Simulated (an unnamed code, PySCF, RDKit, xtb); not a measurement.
**CH2BFO+: a search for the lowest isomer**

Only the formula CH2BFO+ is given (charge +1, odd number of electrons). Aim: find the structure of lowest free energy at 1000 K, then its properties.

Plan: many cheap relaxations first (GFN2-xTB), then density-functional screening, relaxation at B3LYP-D3(BJ)/def2-SVP, vibrations and a final energy. The numbers are computed, not measured.

6 further runs of the same task are left out: 6 set aside as unsound or not needed.

**1. Candidates**

A program enumerates the bonding patterns with one Lewis structure each (two rings at most, one unusual centre or charged pair), with their diastereomers. O–O, O–halogen and N–halogen bonds and N–N–N chains are not drawn. That gives 25 candidates.

c023 O[CH][B+]F; c031 [OH+]=[C]BF; c070 [O][CH+]BF; c185 [O]C[B+]F; c202 [BH+][C@H]([O])F; c211 O[B+][CH]F; c232 [OH2+]/B=[C]/F; c238 [OH2+]/[C]=B\F; c264 [BH+]O[CH]F; c302 [O]B[CH+]F; c372 FB1[CH][OH+]1; c378 B/[O+]=[C]\F; c427 F[C]1B[OH+]1; c442 [B]=[O+]CF; c461 [CH2+]B([O])F; c514 F[C@@H]1[B][OH+]1; c545 B/[O+]=[C]/F; c665 [OH2+]/B=[C]\F; c746 [CH]=[O+]BF; c779 [CH2]O[B+]F; c790 [OH2+]/[C]=B/F; c836 [BH+][C](O)F; c951 [O][B+]CF; c980 B[C+]([O])F; c996 [B]=C([OH2+])F.

Candidates are built by distance geometry, with a force field where one applies, in up to four conformers (letters a to d). 16 starts with atoms placed at random are added, to find patterns that the rules miss.

**Question.** With final energies at CCSD(T)/def2-SVP + MP2/def2-TZVPP - MP2/def2-SVP, which structure will this search put lowest in free energy, and by what margin?

| quantity | value |
| --- | --- |
| lowest structure found | [CH2]O[B+]F, doublet, C2v |
| next finalist | O[B+][CH]F, doublet, 11.9 kcal/mol higher in G |
| share at equilibrium, among the finalists | 99.7 % |
| harmonic wavenumbers, lowest and highest (B3LYP-D3(BJ)/def2-SVP) | 114 and 3369 cm⁻¹ |
| rotational constants, same geometry | 8.554, 0.124, 0.1222 cm⁻¹ |
| HOMO energy (highest over α and β) (PBE0/def2-TZVPD) | -12.95 eV |
| LUMO energy (lowest over α and β) (PBE0/def2-TZVPD) | -7.97 eV |
| lowest excitation (TD-PBE0/def2-SVPD) | 4.74 eV (f = 0.001) |
| strongest of the states computed, same level | 5.61 eV (f = 0.106) |
| vertical ionisation energy (to the singlet ion of charge +2) | 15.75 eV |
| vertical recombination energy (electron added) | 5.90 eV |
| vertical quartet less doublet | +8.74 eV |

`[CH2]O[B+]F` comes out lowest. The margin of 11.9 kcal/mol over the next finalist is beyond the usual error of the last level; it says nothing of structures that weren't ranked. GFN2-xTB, HF/STO-3G, r2SCAN-D4/def2-SVP, B3LYP-D3(BJ)/def2-SVP, HF/def2-SVP and MP2/def2-SVP already put its bonding pattern lowest among the structures in one piece. The stability test raises a flag; for an open shell a flag towards a general spinor solution can be the free rotation of the spin. The search is not exhaustive (a finite list of starts, one conformer a finalist), so a lower isomer can't be ruled out. Patterns outside the rules of the enumeration were met only by chance.

One program was a development build of the unnamed code.
